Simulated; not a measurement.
# RaS (CsCl type): a single-point run

Wanted: a converged single-point run for RaS (CsCl type), and a check of what comes out. The structure is shown as the input types it.

Program: an electronic-structure code. Level of theory: DFT LDA, scalar-relativistic, plane waves, PAW. These are calculated values, not measurements.

## 1. Running it

input.yaml

```yaml
crystal:
  lattice:
    - [3.8331065738, 0.0, 0.0]
    - [0.0, 3.8331065738, 0.0]
    - [0.0, 0.0, 3.8331065738]
  atoms:
    - { symbol: RAx, position: [0.0, 0.0, 0.0] }
    - { symbol: S, position: [0.5, 0.5, 0.5] }
basis:
  ecutwfc: 600
  ecutrho_ratio: 5
kpoints:
  mp_grid: { grid: [6, 6, 6] }
hamiltonian:
  xc: lda
scf:
  occupations: { method: gaussian, width: 0.05 }
  max_iter: 50
output:
  forces: true
  stress: true
```

Started as:

```bash
dft run input.yaml --threads 4 --pin off --max-ram 4096MiB --backend cpu --events-out ev --progress --plain --runs-dir out
```

What happens when this is run?

Nothing was computed: the input was turned down at the start. The line that matters: «line 7 column 17: `RAx` is not an element symbol (H … Og, case-exact)»

An atom's symbol is no element symbol as the program reads them.

The cure: write the element's symbol correctly.

The run behind this (2 atoms in its input) lasted 0.04 s of wall time on 4 threads (processor not recorded). The program was a development build.
